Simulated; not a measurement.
# ZnAs2C (II-IV-V2 ordering on zincblende lattice): Wannier functions and tight-binding models

Where do the localised orbitals of ZnAs2C (II-IV-V2 ordering on zincblende lattice) sit, how far are they spread, and how do the settings change that? Plan: PBE, anion s p, 6×6×4; PBE, anion s p, 4×4×2; PBE, anion p, 6×6×4; PBE, metal d and anion p, 6×6×4; PBE, metal d and anion p, disentangled, 6×6×4; PBE, metal d, 6×6×4; r2SCAN, anion s p, 6×6×4; r2SCAN, metal d and anion p, disentangled, 6×6×4; r2SCAN, metal d, 6×6×4 (level, trial orbitals, Wannier mesh).

Method: plane waves, PAW.

2 further runs of the same task are left out: 2 that didn't finish.

## (1) Starting point

It takes space group P-4m2 (No. 115, tetragonal). Conventional cell: a = 3.511 Å, b = 3.511 Å, c = 5.534 Å, α = 90.00°, β = 90.00°, γ = 90.00°. Around Zn (site symmetry -4m2) lie 4 As at 2.40 Å. As (site symmetry 2mm) has 2 C at 2.09 Å and 2 Zn at 2.40 Å as nearest neighbours. C (site symmetry -4m2) has 4 As at 2.09 Å as nearest neighbours.

Structure file:

```cif
data_structure
_symmetry_space_group_name_H-M 'P-4m2'
_symmetry_Int_Tables_number 115
_cell_length_a 3.5115
_cell_length_b 3.5115
_cell_length_c 5.5342
_cell_angle_alpha 90.000
_cell_angle_beta 90.000
_cell_angle_gamma 90.000
_cell_volume 68.24
loop_
_atom_site_label
_atom_site_type_symbol
_atom_site_symmetry_multiplicity
_atom_site_Wyckoff_symbol
_atom_site_fract_x
_atom_site_fract_y
_atom_site_fract_z
_atom_site_occupancy
Zn1 Zn 1 a 0.00000 0.00000 0.00000 1
As1 As 2 g 0.00000 0.50000 0.29567 1
C1 C 1 c 0.50000 0.50000 0.50000 1
```

Cell and atoms come from an earlier r2SCAN relaxation.

## (2) PBE, anion s p, 6×6×4

Contents of input.yaml:

```yaml
crystal:
  lattice:
    - [3.5114676356, 0.0, 0.0]
    - [0.0, 3.5114676356, 0.0]
    - [0.0, 0.0, 5.5342151136]
  atoms:
    - { symbol: Zn, position: [0.0, 0.0, 0.0] }
    - { symbol: As, position: [0.0, 0.5, 0.2956720436] }
    - { symbol: C, position: [0.5, 0.5, 0.5] }
    - { symbol: As, position: [0.5, 0.0, 0.7043279564] }
kpoints:
  mp_grid: { grid: [6, 6, 4] }
  band_path:
    path:
      - [[0.0, 0.0, 0.0], [0.0, 0.5, 0.0], [0.5, 0.5, -1.488343402642e-34], [0.0, 0.0, 0.0], [2.401235035027e-51, 0.0, 0.5], [2.401235035027e-51, 0.5, 0.5], [0.5, 0.5, 0.5], [2.401235035027e-51, 0.0, 0.5]]
      - [[0.0, 0.5, 0.0], [2.401235035027e-51, 0.5, 0.5]]
      - [[0.5, 0.5, -1.488343402642e-34], [0.5, 0.5, 0.5]]
    npoints: 10
hamiltonian:
  xc: pbe
scf:
  occupations: { method: fermi_dirac, width: 0.02 }
  n_extra_bands: 6
output:
  forces: false
  stress: false
  eigenvalues: true
  wannier:
    kmesh: [6, 6, 4]
    projections:
      - { species: C, l: s, shell: 2 }
      - { species: C, l: p, shell: 2 }
      - { species: As, l: s, shell: 4 }
      - { species: As, l: p, shell: 4 }
    minimise: true
    write_hr: true
    conv_tol: 1.0e-08
    max_iter: 3000
```

Started as:

```
$ dft run input.yaml --threads 4 --pin off --max-ram 3686MiB --backend cpu --events-out ev --progress --plain --runs-dir out
```

Output:

```text
Warning: RAYON_NUM_THREADS=4 ignored (pool sized by the plan → 4); use --threads N
scf.n_extra_bands = 6 over 23 filled bands (N_el = 46.0): the run solves 29 bands
Engine: dft, aarch64-unknown-linux-gnu
Pseudopotentials: kind: paw
Pseudopotential: Zn, paw, valence charge 12, recommended cutoff 420 eV (normal), Zn.paw
Pseudopotential: As, paw, valence charge 15, recommended cutoff 420 eV (normal), As.paw
Pseudopotential: C, paw, valence charge 4, recommended cutoff 420 eV (normal), C.paw
Functional definition: PBE
  parameter kappa = 0.804
  parameter beta = 0.06672455060314922
  exchange = pbe_x(kappa = kappa, mu = beta*pi^2/3)
  correlation = pbe_c(beta = beta)
Crystal: 4 atoms, lattice volume = 68.239 Å³
Basis set: ecut = 420 eV, 1311 PW (Γ)
Bands: 29, of which v1, the nominal top of the filled ones, is band 23 counted from 1 (22 counted from 0)
Symmetry: 8 space group operations
Space group: P-4m2 (ITA 115), of the structure as read, at distance tolerance 4.1e-5 Å
k-points: 30 of 144 (time reversal used)
Non-local potential: Zn, projectors of the file, l = 0: 2, l = 1: 2, l = 2: 3, l = 3: 1
Non-local potential: As, projectors of the file, l = 0: 2, l = 1: 2, l = 2: 3, l = 3: 1
Non-local potential: C, projectors of the file, l = 0: 2, l = 1: 2, l = 2: 1
PAW form: soft (Blöchl's): semilocal exchange-correlation on the pseudo side does not see the compensation charge
PAW one-centre angular grid: Zn, 590 points (default); XC on 64 Gauss nodes
PAW one-centre angular grid: As, 590 points (default); XC on 64 Gauss nodes
PAW one-centre angular grid: C, 110 points (default); XC on 64 Gauss nodes
Initial density: superposition of atomic densities (neutral atoms: chi_scale 0, normalization atom), corrected by the library's trained network
Initial wavefunctions: pseudopotential atomic-orbital guess
Functional: x = pbe(κ = 0.804, μ = 0.2195149727645171), c = pbe(β = 0.06672455060314922)
SCF iter   1: F=—  HF=-13279.671784 eV  |F-HF|=—  |Δ(HF+E_count)|=         —  Δρ=5.58e-3  dr2=2.08e-2  ethr=1.77e-3  ⟨swp⟩=6.0  Hψ=3805  notcnv=0
preconditioner: auto → LDOS  [insulator: Δε(μ)=0.049 eV  Ē_g=10.709 eV  σ=0.020 eV  W_gap=0.53  n_scr=20 (ndim 8)  ℏωp=22.9 eV  f_vac=0.017  D(μ)=0.89/eV (n_scr^D=2)  ε∞_Penn≈5.6  β→1.0]
SCF iter   2: F=—  HF=-13279.666840 eV  |F-HF|=—  |Δ(HF+E_count)|=   4.94e-3  Δρ=1.85e-3  dr2=3.02e-3  ethr=4.52e-5  ⟨swp⟩=2.5  Hψ=1655  notcnv=0  defer=35
SCF iter   3: F=—  HF=-13279.666015 eV  |F-HF|=—  |Δ(HF+E_count)|=   8.24e-4  Δρ=5.16e-4  dr2=4.37e-4  ethr=6.56e-6  ⟨swp⟩=2.1  Hψ=1472  notcnv=0  defer=35
SCF iter   4: F=—  HF=-13279.665936 eV  |F-HF|=—  |Δ(HF+E_count)|=   7.93e-5  Δρ=1.91e-4  dr2=1.57e-5  ethr=9.50e-7  ⟨swp⟩=2.0  Hψ=1176  notcnv=0  defer=35
SCF iter   5: F=—  HF=-13279.665940 eV  |F-HF|=—  |Δ(HF+E_count)|=   3.85e-6  Δρ=1.65e-4  dr2=1.11e-5  ethr=3.41e-8  ⟨swp⟩=2.0  Hψ=1194  notcnv=0  defer=35
SCF iter   6: F=—  HF=-13279.665935 eV  |F-HF|=—  |Δ(HF+E_count)|=   4.82e-6  Δρ=2.81e-5  dr2=3.10e-7  ethr=2.41e-8  ⟨swp⟩=2.0  Hψ=1096  notcnv=0  defer=35
SCF iter   7: F=-13279.665935 eV  HF=-13279.665935 eV  |F-HF|=1.26e-9  |Δ(HF+E_count)|=   1.44e-7  Δρ=6.63e-6  dr2=2.06e-8  ethr=2.17e-10  ⟨swp⟩=6.6  Hψ=2708  notcnv=0
SCF 1 converged in 7 iterations: F = -13279.665935 eV  dr2 = 2.06e-8
NSCF: frozen V_eff on 93 k-points
NSCF: frozen V_eff on 33 k-points
the Wannier pass solved 33 of the 144 points of its mesh, and has the states at the others by symmetry: states obtained by the crystal's operations at points that were solved too leave a residual of 2.37e-13 eV (read by the count's bands and the next), within 6.67e-6 eV
NSCF: frozen V_eff on 33 k-points
the Wannier pass solved 33 of the 144 points of its mesh, and has the states at the others by symmetry: states obtained by the crystal's operations at points that were solved too leave a residual of 5.23e-13 eV (read by the count's bands and the next), within 6.67e-6 eV
SCF converged after 7 iterations
Free energy (F): -13279.665935 eV
Harris-Foulkes:  -13279.665935 eV  (|F-HF|=1.26e-9)
Internal energy: -13279.663957 eV  (E = F + TS)
E sigma→0 (E₀):  -13279.664946 eV
Entropy (-TS):   -0.001978 eV (-0.494 meV/atom)
Fermi energy:    10.423355 eV
--- Per-component energies (eV) ---
  E_band       = -439.945462
  E_kinetic    = 421.562202
  E_local      = -5277.332041  (includes V_loc(G=0)·N_el)
  E_nonlocal   = -702.678618
  E_hartree    = 2660.659135
  E_xc         = -343.474816
  E_vxc        = -269.776123  (∫ρ·V_xc dr)
  E_paw        = -5593.518624  (= ΣΔE_a)
  E_vpaw       = 66.965653  (= ΣTr[D̂ρ^β])
  E_aug_tail   = -0.000393  (compensation charges beyond the density's cutoff)
  E_ewald      = -4444.880804
  E_smearing   = -0.001978  (= −TS)
  E_closure    = -0.000000  (closes the sum)
  Σ components = -13279.665935   (vs F -13279.665935, Δ=0.00e0)
--- Band table (eV; the first three rows and the last of 30) ---
  k-point 0: bands = ["-26.1294", "-26.1282", "-26.1148", "-26.1148", "-26.0798", "-26.0758", "-26.0308", "-26.0308", "-26.0218", "-26.0217", "-5.4331", "-1.4592", "1.3061", "2.4402", "2.4402", "2.4435", "2.5299", "2.6594", "5.4991", "5.4991", "8.8997", "9.1436", "10.4230", "11.0386", "11.0386", "13.4617", "13.4617", "13.6898", "14.8107"]
  k-point 1: bands = ["-26.1293", "-26.1283", "-26.1148", "-26.1148", "-26.0797", "-26.0759", "-26.0308", "-26.0308", "-26.0219", "-26.0216", "-5.3396", "-1.9680", "1.7459", "2.4235", "2.4235", "2.4858", "2.6595", "3.0075", "5.6037", "5.6037", "7.2568", "9.9132", "10.4367", "10.4409", "10.4409", "14.1816", "14.3546", "14.3546", "15.3627"]
  k-point 2: bands = ["-26.1292", "-26.1285", "-26.1148", "-26.1148", "-26.0797", "-26.0760", "-26.0308", "-26.0308", "-26.0219", "-26.0215", "-5.2323", "-2.3776", "1.9065", "2.4073", "2.4073", "2.4922", "2.6595", "4.1672", "5.7162", "5.7162", "5.7573", "9.9985", "9.9985", "10.1830", "10.3500", "14.9405", "15.2148", "15.2148", "15.8365"]
  k-point 29: bands = ["-26.1240", "-26.1193", "-26.1193", "-26.1099", "-26.0813", "-26.0813", "-26.0362", "-26.0286", "-26.0161", "-26.0161", "-1.7610", "-1.2722", "-1.2722", "2.3151", "2.4922", "2.6365", "2.6365", "2.6487", "4.7406", "5.4778", "5.5503", "5.7004", "5.7004", "13.3643", "13.8432", "14.0900", "14.0900", "15.4037", "15.4037"]
Wannier search: line search 1 of at most 3000: gauge-dependent spread (as the search counts it) 6.1558502 Å², largest recent change 2.4e0 Å² and fall left 1.4e-2 Å² against conv_tol 1.0e-8 Å², 0 stops escaped
WARN: <dir> 152 periodic images of 152 elements of H(R) lie 4.88e-4 to 1.95e-3 Å beyond their element's nearest image, near the 9.77e-4 Å window within which an element is shared among its images; whether they share it moves the interpolated H(k) by 2.8e-2 eV (Frobenius norm, root mean square over the Brillouin zone); at the model's own mesh points H(k) does not change
```

It took 7.4 s on 4 threads of Arm Neoverse V1, shared host; peak memory 0.43 GiB.

wannier.win, as written (k points left out):

```
! dft wannier90 interface
! projections by site (counted from 0) and shell: 2 2S, 2 2P, 1 4S, 3 4S, 1 4P, 3 4P
! states of the run's bands (counted from 1): combinations of 11-30
! their least projectability: 0.6320
num_bands = 12
num_wann  = 12
num_iter  = 2000
conv_tol = 1e-8
conv_window = 5
guiding_centres = true
write_hr = true

begin unit_cell_cart
Ang
  3.5114676356  0.0  0.0
  0.0  3.5114676356  0.0
  0.0  0.0  5.5342151136
end unit_cell_cart

begin atoms_frac
Zn  0.0  0.0  0.0
As  0.0  0.5  0.2956720436
C  0.5  0.5  0.5
As  0.5  0.0  0.7043279564
end atoms_frac

mp_grid = 6 6 4
```

wannier.win names the bands that the functions span: combinations of 11-30 (counted from 1; 23 are filled by count, though the bands overlap). Combinations are drawn from entangled bands, so such a model needn't follow any one band.

The head of wannier.spreads.toml:

```toml
omega_i_ang2 = 23.838557753831765
omega_d_ang2 = 0.10568791649347781
omega_od_ang2 = 3.1953783630558803
omega_total_ang2 = 27.13962403338112
least_projectability = 0.6319910907472618
b_vectors_match_mmn = true
n_iter = 41
converged = true
rejected_fitted_steps = 1
```

The functions (centres in Å, on-site energies from the highest level of the last filled band):

```csv
n,x,y,z,spread (Å²),on-site (eV),nearest atoms,distance (Å)
1,1.756,1.407,3.042,1.892,-4.600,C3,0.44
2,2.104,1.756,2.492,1.890,-4.601,C3,0.44
3,1.407,1.756,2.492,1.892,-4.600,C3,0.44
4,1.756,2.104,3.042,1.890,-4.601,C3,0.44
5,0.001,1.907,1.975,2.490,-4.012,As2,0.37
6,1.907,0.001,3.559,2.490,-4.012,As4,0.37
7,-0.001,1.218,1.365,2.339,-4.450,As2,0.60
8,0.518,1.944,1.051,2.478,-2.782,As2,0.80
9,-0.517,1.946,1.051,2.481,-2.776,As2,0.80
10,1.944,0.518,4.483,2.478,-2.782,As4,0.80
11,1.218,-0.001,4.169,2.339,-4.450,As4,0.60
12,1.946,-0.517,4.483,2.481,-2.776,As4,0.80
```

The largest hoppings ⟨m, 0|H|n, R⟩, one of each Hermitian pair (moduli):

```csv
m,n,R,distance (Å),|t| (eV)
3,5,0 0 0,1.51,3.424
1,6,0 0 0,1.51,3.424
4,6,0 1 0,1.51,3.422
2,5,1 0 0,1.51,3.422
10,12,0 0 0,1.04,3.403
8,9,0 0 0,1.04,3.403
6,12,0 0 0,1.06,2.581
5,9,0 0 0,1.06,2.581
```

Interpolated bands at the corners of the path, eV from the highest level of the last filled band (the lowest 4 left out):

```csv
point,e5,e6,e7,e8,e9,e10,e11,e12
Γ,-5.11,-1.71,-1.47,-0.19,0.43,0.43,2.85,2.85
X,-5.28,-4.96,-4.37,-0.15,0.00,2.97,3.87,4.07
M,-5.81,-4.25,-4.25,-3.10,0.56,5.24,5.24,6.32
Γ,-5.11,-1.71,-1.47,-0.19,0.43,0.43,2.85,2.85
Z,-4.90,-4.85,-0.61,-0.61,-0.43,-0.26,4.60,4.60
R,-4.37,-3.05,-2.41,-1.27,-0.01,2.24,2.89,3.82
A,-5.10,-5.06,-4.89,-4.89,2.75,3.23,3.63,3.63
Z,-4.90,-4.85,-0.61,-0.61,-0.43,-0.26,4.60,4.60
X,-5.28,-4.96,-4.37,-0.15,0.00,2.97,3.87,4.07
R,-4.37,-3.05,-2.41,-1.27,-0.01,2.24,2.89,3.82
M,-5.81,-4.25,-4.25,-3.10,0.56,5.24,5.24,6.32
A,-5.10,-5.06,-4.89,-4.89,2.75,3.23,3.63,3.63
```

Along the path each interpolated band stays within 0.02, 0.02, 0.39, 0.27, 0.18, 0.05, 0.07, 0.18, 0.26, 1.77, 1.32, 0.29 eV of the nearest computed level, from the lowest band up.

Misses of an eV or more mean that the model does not follow those bands.

## (3) PBE, anion s p, 4×4×2

Edit input.yaml of step 2 so:

```diff
@@ -28,3 +28,3 @@
   wannier:
-    kmesh: [6, 6, 4]
+    kmesh: [4, 4, 2]
     projections:
```

Started as:

```
$ dft run input.yaml --threads 4 --pin off --max-ram 3686MiB --backend cpu --events-out ev --progress --plain --runs-dir out
```

Output:

```text
Warning: RAYON_NUM_THREADS=4 ignored (pool sized by the plan → 4); use --threads N
scf.n_extra_bands = 6 over 23 filled bands (N_el = 46.0): the run solves 29 bands
Engine: dft, aarch64-unknown-linux-gnu
Pseudopotentials: kind: paw
Pseudopotential: Zn, paw, valence charge 12, recommended cutoff 420 eV (normal), Zn.paw
Pseudopotential: As, paw, valence charge 15, recommended cutoff 420 eV (normal), As.paw
Pseudopotential: C, paw, valence charge 4, recommended cutoff 420 eV (normal), C.paw
Functional definition: PBE
  parameter kappa = 0.804
  parameter beta = 0.06672455060314922
  exchange = pbe_x(kappa = kappa, mu = beta*pi^2/3)
  correlation = pbe_c(beta = beta)
Crystal: 4 atoms, lattice volume = 68.239 Å³
Basis set: ecut = 420 eV, 1311 PW (Γ)
Bands: 29, of which v1, the nominal top of the filled ones, is band 23 counted from 1 (22 counted from 0)
Symmetry: 8 space group operations
Space group: P-4m2 (ITA 115), of the structure as read, at distance tolerance 4.1e-5 Å
k-points: 30 of 144 (time reversal used)
Non-local potential: Zn, projectors of the file, l = 0: 2, l = 1: 2, l = 2: 3, l = 3: 1
Non-local potential: As, projectors of the file, l = 0: 2, l = 1: 2, l = 2: 3, l = 3: 1
Non-local potential: C, projectors of the file, l = 0: 2, l = 1: 2, l = 2: 1
PAW form: soft (Blöchl's): semilocal exchange-correlation on the pseudo side does not see the compensation charge
PAW one-centre angular grid: Zn, 590 points (default); XC on 64 Gauss nodes
PAW one-centre angular grid: As, 590 points (default); XC on 64 Gauss nodes
PAW one-centre angular grid: C, 110 points (default); XC on 64 Gauss nodes
Initial density: superposition of atomic densities (neutral atoms: chi_scale 0, normalization atom), corrected by the library's trained network
Initial wavefunctions: pseudopotential atomic-orbital guess
Functional: x = pbe(κ = 0.804, μ = 0.2195149727645171), c = pbe(β = 0.06672455060314922)
SCF iter   1: F=—  HF=-13279.671784 eV  |F-HF|=—  |Δ(HF+E_count)|=         —  Δρ=5.58e-3  dr2=2.08e-2  ethr=1.77e-3  ⟨swp⟩=6.0  Hψ=3805  notcnv=0
preconditioner: auto → LDOS  [insulator: Δε(μ)=0.049 eV  Ē_g=10.709 eV  σ=0.020 eV  W_gap=0.53  n_scr=20 (ndim 8)  ℏωp=22.9 eV  f_vac=0.017  D(μ)=0.89/eV (n_scr^D=2)  ε∞_Penn≈5.6  β→1.0]
SCF iter   2: F=—  HF=-13279.666840 eV  |F-HF|=—  |Δ(HF+E_count)|=   4.94e-3  Δρ=1.85e-3  dr2=3.02e-3  ethr=4.52e-5  ⟨swp⟩=2.5  Hψ=1655  notcnv=0  defer=35
SCF iter   3: F=—  HF=-13279.666015 eV  |F-HF|=—  |Δ(HF+E_count)|=   8.24e-4  Δρ=5.16e-4  dr2=4.37e-4  ethr=6.56e-6  ⟨swp⟩=2.1  Hψ=1472  notcnv=0  defer=35
SCF iter   4: F=—  HF=-13279.665936 eV  |F-HF|=—  |Δ(HF+E_count)|=   7.93e-5  Δρ=1.91e-4  dr2=1.57e-5  ethr=9.50e-7  ⟨swp⟩=2.0  Hψ=1176  notcnv=0  defer=35
SCF iter   5: F=—  HF=-13279.665940 eV  |F-HF|=—  |Δ(HF+E_count)|=   3.85e-6  Δρ=1.65e-4  dr2=1.11e-5  ethr=3.41e-8  ⟨swp⟩=2.0  Hψ=1194  notcnv=0  defer=35
SCF iter   6: F=—  HF=-13279.665935 eV  |F-HF|=—  |Δ(HF+E_count)|=   4.82e-6  Δρ=2.81e-5  dr2=3.10e-7  ethr=2.41e-8  ⟨swp⟩=2.0  Hψ=1096  notcnv=0  defer=35
SCF iter   7: F=-13279.665935 eV  HF=-13279.665935 eV  |F-HF|=1.26e-9  |Δ(HF+E_count)|=   1.44e-7  Δρ=6.63e-6  dr2=2.06e-8  ethr=2.17e-10  ⟨swp⟩=6.6  Hψ=2708  notcnv=0
SCF 1 converged in 7 iterations: F = -13279.665935 eV  dr2 = 2.06e-8
NSCF: frozen V_eff on 93 k-points
NSCF: frozen V_eff on 15 k-points
the Wannier pass solved 15 of the 32 points of its mesh, and has the states at the others by symmetry: states obtained by the crystal's operations at points that were solved too leave a residual of 1.74e-13 eV (read by the count's bands and the next), within 1.67e-5 eV
NSCF: frozen V_eff on 15 k-points
the Wannier pass solved 15 of the 32 points of its mesh, and has the states at the others by symmetry: states obtained by the crystal's operations at points that were solved too leave a residual of 2.98e-13 eV (read by the count's bands and the next), within 1.67e-5 eV
SCF converged after 7 iterations
Free energy (F): -13279.665935 eV
Harris-Foulkes:  -13279.665935 eV  (|F-HF|=1.26e-9)
Internal energy: -13279.663957 eV  (E = F + TS)
E sigma→0 (E₀):  -13279.664946 eV
Entropy (-TS):   -0.001978 eV (-0.494 meV/atom)
Fermi energy:    10.423355 eV
--- Per-component energies (eV) ---
  E_band       = -439.945462
  E_kinetic    = 421.562202
  E_local      = -5277.332041  (includes V_loc(G=0)·N_el)
  E_nonlocal   = -702.678618
  E_hartree    = 2660.659135
  E_xc         = -343.474816
  E_vxc        = -269.776123  (∫ρ·V_xc dr)
  E_paw        = -5593.518624  (= ΣΔE_a)
  E_vpaw       = 66.965653  (= ΣTr[D̂ρ^β])
  E_aug_tail   = -0.000393  (compensation charges beyond the density's cutoff)
  E_ewald      = -4444.880804
  E_smearing   = -0.001978  (= −TS)
  E_closure    = -0.000000  (closes the sum)
  Σ components = -13279.665935   (vs F -13279.665935, Δ=0.00e0)
--- Band table (eV; the first three rows and the last of 30) ---
  k-point 0: bands = ["-26.1294", "-26.1282", "-26.1148", "-26.1148", "-26.0798", "-26.0758", "-26.0308", "-26.0308", "-26.0218", "-26.0217", "-5.4331", "-1.4592", "1.3061", "2.4402", "2.4402", "2.4435", "2.5299", "2.6594", "5.4991", "5.4991", "8.8997", "9.1436", "10.4230", "11.0386", "11.0386", "13.4617", "13.4617", "13.6898", "14.8107"]
  k-point 1: bands = ["-26.1293", "-26.1283", "-26.1148", "-26.1148", "-26.0797", "-26.0759", "-26.0308", "-26.0308", "-26.0219", "-26.0216", "-5.3396", "-1.9680", "1.7459", "2.4235", "2.4235", "2.4858", "2.6595", "3.0075", "5.6037", "5.6037", "7.2568", "9.9132", "10.4367", "10.4409", "10.4409", "14.1816", "14.3546", "14.3546", "15.3627"]
  k-point 2: bands = ["-26.1292", "-26.1285", "-26.1148", "-26.1148", "-26.0797", "-26.0760", "-26.0308", "-26.0308", "-26.0219", "-26.0215", "-5.2323", "-2.3776", "1.9065", "2.4073", "2.4073", "2.4922", "2.6595", "4.1672", "5.7162", "5.7162", "5.7573", "9.9985", "9.9985", "10.1830", "10.3500", "14.9405", "15.2148", "15.2148", "15.8365"]
  k-point 29: bands = ["-26.1240", "-26.1193", "-26.1193", "-26.1099", "-26.0813", "-26.0813", "-26.0362", "-26.0286", "-26.0161", "-26.0161", "-1.7610", "-1.2722", "-1.2722", "2.3151", "2.4922", "2.6365", "2.6365", "2.6487", "4.7406", "5.4778", "5.5503", "5.7004", "5.7004", "13.3643", "13.8432", "14.0900", "14.0900", "15.4037", "15.4037"]
Wannier search: line search 1 of at most 3000: gauge-dependent spread (as the search counts it) 5.9323067 Å², largest recent change 1.8e0 Å² and fall left 2.1e-2 Å² against conv_tol 1.0e-8 Å², 0 stops escaped
WARN: <dir> 104 periodic images of 88 elements of H(R) lie 4.88e-4 to 1.95e-3 Å beyond their element's nearest image, near the 9.77e-4 Å window within which an element is shared among its images; whether they share it moves the interpolated H(k) by 9.8e-2 eV (Frobenius norm, root mean square over the Brillouin zone); at the model's own mesh points H(k) does not change
```

Wall time 5.2 s (4 threads of Arm Neoverse V1, shared host); peak memory 0.38 GiB.

wannier.win names the bands that the functions span: combinations of 11-30 (counted from 1; 23 are filled by count, though the bands overlap). Combinations are drawn from entangled bands, so such a model needn't follow any one band.

The head of wannier.spreads.toml:

```toml
omega_i_ang2 = 19.01374300444933
omega_d_ang2 = 0.0758877151182868
omega_od_ang2 = 3.190826668615864
omega_total_ang2 = 22.280457388183482
least_projectability = 0.6319910907599496
b_vectors_match_mmn = true
n_iter = 49
converged = true
rejected_fitted_steps = 2
```

The functions (centres in Å, on-site energies from the highest level of the last filled band):

```csv
n,x,y,z,spread (Å²),on-site (eV),nearest atoms,distance (Å)
1,1.756,2.104,3.026,1.503,-4.517,C3,0.43
2,1.407,1.756,2.508,1.503,-4.517,C3,0.43
3,2.104,1.756,2.509,1.505,-4.513,C3,0.43
4,1.756,1.407,3.025,1.505,-4.513,C3,0.43
5,-0.001,1.885,2.022,2.095,-3.842,As2,0.41
6,1.627,0.001,3.512,2.095,-3.842,As4,0.41
7,-0.524,1.965,1.051,2.032,-2.881,As2,0.81
8,0.523,1.967,1.053,2.036,-2.873,As2,0.81
9,0.001,1.190,1.334,1.968,-4.520,As2,0.64
10,2.322,-0.001,4.200,1.968,-4.520,As4,0.64
11,1.544,-0.523,4.482,2.036,-2.873,As4,0.81
12,1.546,0.524,4.483,2.032,-2.881,As4,0.81
```

Along the path each interpolated band stays within 0.05, 0.05, 0.48, 0.26, 0.18, 0.13, 0.22, 0.26, 0.39, 1.71, 1.27, 0.34 eV of the nearest computed level, from the lowest band up.

Misses of an eV or more mean that the model does not follow those bands.

(Part 1 of 4 ends here.)
